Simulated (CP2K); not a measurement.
# ZrO (SMILES [O][Zr]): r2SCAN-D3(BJ)/TZVP-MOLOPT-SCAN-GTH (core potential, ngrids 5)

Aim: the energy change on altering one bond length of ZrO at r2SCAN-D3(BJ)/TZVP-MOLOPT-SCAN-GTH (core potential, ngrids 5), from 2 runs. 

The calculation is run with CP2K 2026.2.

2 further runs of the same task are left out: 1 that didn't finish, 1 set aside as unsound or not needed. Runs told in other sessions of the task aren't counted.

**1. The molecule**

ZrO has 2 atoms, charge 0, and is taken as a singlet. SMILES: `[O][Zr]`. The bond length is the measured one.

Bond lengths: O1–Zr2 1.712 Å.

**2. Energy and gradient at r2SCAN-D3(BJ)/TZVP-MOLOPT-SCAN-GTH (core potential, ngrids 5)**

job.inp

```
&FORCE_EVAL
   METHOD QUICKSTEP
   &DFT
      BASIS_SET_FILE_NAME BASIS_MOLOPT_UZH
      POTENTIAL_FILE_NAME POTENTIAL_UZH
      ! Quickstep
      &QS
         METHOD GAPW_XC
         EPS_DEFAULT 1.0E-10
      &END QS
      &MGRID
         CUTOFF 250
         REL_CUTOFF 60
         NGRIDS 5
      &END MGRID
      ! no periodic images
      &POISSON
         PERIODIC NONE
         POISSON_SOLVER MULTIPOLE
      &END POISSON
      ! self-consistent field
      &SCF
         SCF_GUESS ATOMIC
         EPS_SCF 5.0E-07
         MAX_SCF 30
         &OT
            MINIMIZER DIIS
            PRECONDITIONER FULL_ALL
         &END OT
         &OUTER_SCF
            EPS_SCF 5.0E-07
            MAX_SCF 5
         &END OUTER_SCF
      &END SCF
      ! exchange and correlation
      &XC
         &XC_FUNCTIONAL
            &MGGA_X_R2SCAN
            &END MGGA_X_R2SCAN
            &MGGA_C_R2SCAN
            &END MGGA_C_R2SCAN
         &END XC_FUNCTIONAL
         &VDW_POTENTIAL
            POTENTIAL_TYPE PAIR_POTENTIAL
            &PAIR_POTENTIAL
               TYPE DFTD3(BJ)
               PARAMETER_FILE_NAME dftd3.dat
               REFERENCE_FUNCTIONAL r2SCAN
               R_CUTOFF 15
            &END PAIR_POTENTIAL
         &END VDW_POTENTIAL
      &END XC
      &PRINT
         &MOMENTS
            PERIODIC F
            REFERENCE COM
            MAX_MOMENT 1
         &END MOMENTS
         &MO_CUBES
            NLUMO 3
            NHOMO -1
            WRITE_CUBE F
         &END MO_CUBES
         &HIRSHFELD OFF
         &END HIRSHFELD
      &END PRINT
   &END DFT
   &SUBSYS
      &CELL
         ABC 7 7 8.7
         PERIODIC NONE
      &END CELL
      &COORD
         UNIT bohr
         O      0.0000000     0.0000000     0.0000000
         Zr     0.0000000     0.0000000     3.2344552
      &END COORD
      &TOPOLOGY
         &CENTER_COORDINATES
         &END CENTER_COORDINATES
      &END TOPOLOGY
      &KIND O
         BASIS_SET TZVP-MOLOPT-SCAN-GTH-q6
         POTENTIAL GTH-SCAN-q6
      &END KIND
      &KIND Zr
         BASIS_SET TZVP-MOLOPT-SCAN-GTH-q12
         POTENTIAL GTH-SCAN-q12
      &END KIND
   &END SUBSYS
   &PRINT
      &FORCES ON
      &END FORCES
   &END PRINT
&END FORCE_EVAL
&GLOBAL
   PROJECT_NAME job
   RUN_TYPE ENERGY_FORCE
   PRINT_LEVEL MEDIUM
&END GLOBAL
```

On the command line:

```sh
$ OMP_NUM_THREADS=1 cp2k.psmp -i job.inp > job.out 2>&1
```

Standard output:

```text
CP2K| version string:                                       CP2K version 2026.2
[...]
 GLOBAL| Method name                                                        CP2K
[...]
 GLOBAL| Run type                                                   ENERGY_FORCE
[...]
 DFT| Spin restricted Kohn-Sham (RKS) calculation                            RKS
 DFT| Multiplicity                                                             1
[...]
 DFT| Charge                                                                   0
[...]
 FUNCTIONAL| MGGA_X_R2SCAN:
[...]
 FUNCTIONAL| MGGA_C_R2SCAN:
[...]
 QS| Method:                                                             GAPW_XC
[...]
 QS| Density cutoff [a.u.]:                                                125.0
[...]
 QS| Relative density cutoff [a.u.]:                                        30.0
[...]
                             - Atoms:                                          2
[...]
                             - Spherical basis functions:                     52
[...]
 Number of electrons:                                                         18
[...]
     1 OT DIIS     0.15E+00    0.5     0.33436634       -59.2856768376 -5.93E+01
[...]
    13 OT DIIS     0.15E+00    0.5     0.00000025       -62.4915434003  1.08E-08
  *** SCF run converged in    13 steps ***
[...]
  Overlap energy of the core charge distribution:               0.00000003774364
  Self energy of the core charge distribution:               -126.86993862933483
  Core Hamiltonian energy:                                     30.35983181566419
  Hartree energy:                                              43.17279354405794
  Exchange-correlation energy:                                 -9.05960431830703
  Dispersion energy:                                           -0.00018802230807
[...]
                     Mulliken Population Analysis
 #  Atom  Element  Kind  Atomic population                           Net charge
       1     O        1          6.408725                             -0.408725
       2     Zr       2         11.591275                              0.408725
 # Total charge                             18.000000                  0.000000
[...]
  Dipole moment [Debye]
    X=  0.1983855E-05 Y= -0.3834095E-05 Z=  0.2471811E+01  Total=      2.4718108
[...]
 HOMO - LUMO gap [eV] :    0.421125
[...]
 ENERGY| Total FORCE_EVAL ( QS ) energy [hartree]            -62.491543401641131
 FORCES| Atomic forces [hartree/bohr]
 FORCES|   Atom     x               y               z               |f|
 FORCES|      1  2.25384977E-08  1.85506252E-08  3.30008874E-03   3.30008874E-03
 FORCES|      2 -2.03212370E-08 -1.94027163E-08 -3.11417143E-04   3.11417144E-04
 FORCES| Sum     2.21726069E-09 -8.52091110E-10  2.98867159E-03
 FORCES| Total atomic force                                       2.98867159E-03
[...]
```

It took 25 s on 1 thread of Arm Neoverse V2, shared host; peak memory 0.35 GiB.

**3. The distorted shape, same level**

mol.inp

```
&GLOBAL
    PROJECT mol
    RUN_TYPE ENERGY_FORCE
    PRINT_LEVEL MEDIUM
&END GLOBAL

&FORCE_EVAL
    METHOD QS
    &DFT
        BASIS_SET_FILE_NAME BASIS_MOLOPT_UZH
        POTENTIAL_FILE_NAME POTENTIAL_UZH
        CHARGE 0
        MULTIPLICITY 1
        &QS
            METHOD GAPW_XC
            EPS_DEFAULT 1.0E-10
        &END QS
        &MGRID
            CUTOFF 250
            REL_CUTOFF 60
            NGRIDS 5
        &END MGRID
        &POISSON
            PERIODIC NONE
            POISSON_SOLVER MULTIPOLE
        &END POISSON
        &SCF
            SCF_GUESS ATOMIC
            EPS_SCF 5.0E-07
            MAX_SCF 30
            &OT ON
                MINIMIZER DIIS
                PRECONDITIONER FULL_ALL
            &END OT
            &OUTER_SCF
                EPS_SCF 5.0E-07
                MAX_SCF 5
            &END OUTER_SCF
        &END SCF
        &XC
            &XC_FUNCTIONAL
                &MGGA_X_R2SCAN
                &END MGGA_X_R2SCAN
                &MGGA_C_R2SCAN
                &END MGGA_C_R2SCAN
            &END XC_FUNCTIONAL
            &VDW_POTENTIAL
                POTENTIAL_TYPE PAIR_POTENTIAL
                &PAIR_POTENTIAL
                    TYPE DFTD3(BJ)
                    PARAMETER_FILE_NAME dftd3.dat
                    REFERENCE_FUNCTIONAL r2SCAN
                    R_CUTOFF 15
                &END PAIR_POTENTIAL
            &END VDW_POTENTIAL
        &END XC
        &PRINT
            &MOMENTS
                PERIODIC F
                REFERENCE COM
                MAX_MOMENT 1
            &END MOMENTS
            &MO_CUBES
                NLUMO 3
                NHOMO -1
                WRITE_CUBE F
            &END MO_CUBES
            &HIRSHFELD OFF
            &END HIRSHFELD
        &END PRINT
    &END DFT
    &SUBSYS
        &CELL
            ABC [angstrom] 7 7 9.1
            PERIODIC NONE
        &END CELL
        &COORD
            UNIT bohr
            O      0.0000000     0.0000000    -0.6468533
            Zr     0.0000000     0.0000000     3.2344552
        &END COORD
        &TOPOLOGY
            &CENTER_COORDINATES
            &END CENTER_COORDINATES
        &END TOPOLOGY
        &KIND O
            BASIS_SET TZVP-MOLOPT-SCAN-GTH-q6
            POTENTIAL GTH-SCAN-q6
        &END KIND
        &KIND Zr
            BASIS_SET TZVP-MOLOPT-SCAN-GTH-q12
            POTENTIAL GTH-SCAN-q12
        &END KIND
    &END SUBSYS
    &PRINT
        &FORCES ON
        &END FORCES
    &END PRINT
&END FORCE_EVAL
```

On the command line:

```sh
$ OMP_NUM_THREADS=1 cp2k.psmp -i mol.inp > mol.out 2>&1
```

Standard output, shortened:

```text
CP2K| version string:                                       CP2K version 2026.2
[...]
 GLOBAL| Method name                                                        CP2K
[...]
 GLOBAL| Run type                                                   ENERGY_FORCE
[...]
 DFT| Spin restricted Kohn-Sham (RKS) calculation                            RKS
 DFT| Multiplicity                                                             1
[...]
 DFT| Charge                                                                   0
[...]
 FUNCTIONAL| MGGA_X_R2SCAN:
[...]
 FUNCTIONAL| MGGA_C_R2SCAN:
[...]
 QS| Method:                                                             GAPW_XC
[...]
 QS| Density cutoff [a.u.]:                                                125.0
[...]
 QS| Relative density cutoff [a.u.]:                                        30.0
[...]
                             - Atoms:                                          2
[...]
                             - Spherical basis functions:                     52
[...]
 Number of electrons:                                                         18
[...]
     1 OT DIIS     0.15E+00    0.5     0.41533048       -59.0050952384 -5.90E+01
[...]
    21 OT DIIS     0.15E+00    0.5     0.00000041       -62.4257464693 -3.21E-08
  *** SCF run converged in    21 steps ***
[...]
  Overlap energy of the core charge distribution:               0.00000000000900
  Self energy of the core charge distribution:               -126.86993862933483
  Core Hamiltonian energy:                                     29.82049423709385
  Hartree energy:                                              43.62137400888531
  Exchange-correlation energy:                                 -8.90884617258262
  Dispersion energy:                                           -0.00018974171745
[...]
                     Mulliken Population Analysis
 #  Atom  Element  Kind  Atomic population                           Net charge
       1     O        1          6.567271                             -0.567271
       2     Zr       2         11.432729                              0.567271
 # Total charge                             18.000000                  0.000000
[...]
  Dipole moment [Debye]
    X= -0.5984568E-05 Y= -0.1131866E-05 Z=  0.4654208E+01  Total=      4.6542078
[...]
 HOMO - LUMO gap [eV] :    0.236880
[...]
 ENERGY| Total FORCE_EVAL ( QS ) energy [hartree]            -62.425746464532082
[...]
```

It took 29 s on 1 thread of Arm Neoverse V2, shared host; peak memory 0.35 GiB.

**4. What came out**

Level: r2SCAN-D3(BJ)/TZVP-MOLOPT-SCAN-GTH (core potential, ngrids 5).

| quantity | value |
| --- | --- |
| first shape: total energy | -62.49154 Eh |
| first shape: dipole moment | 2.47 D |
| first shape: HOMO energy | -4.28 eV |
| first shape: LUMO energy | -3.86 eV |
| first shape: HOMO–LUMO gap | 0.42 eV |
| first shape: dispersion energy | -0.49 kJ/mol |
| distorted shape: total energy | -62.42575 Eh |
| distorted shape: dipole moment | 4.65 D |
| distorted shape: HOMO energy | -4.74 eV |
| distorted shape: LUMO energy | -4.50 eV |
| distorted shape: HOMO–LUMO gap | 0.24 eV |
| distorted shape: dispersion energy | -0.50 kJ/mol |
| distorted shape: largest force on an atom | 8.450 eV/Å |
| energy change with the O1–Zr2 bond stretched from 1.712 to 2.054 Å | 1.790 eV |

With the O1–Zr2 bond stretched from 1.712 to 2.054 Å the energy rises by 1.79 eV (173 kJ/mol). The first shape isn't relaxed at this level, so the change isn't measured from a minimum.
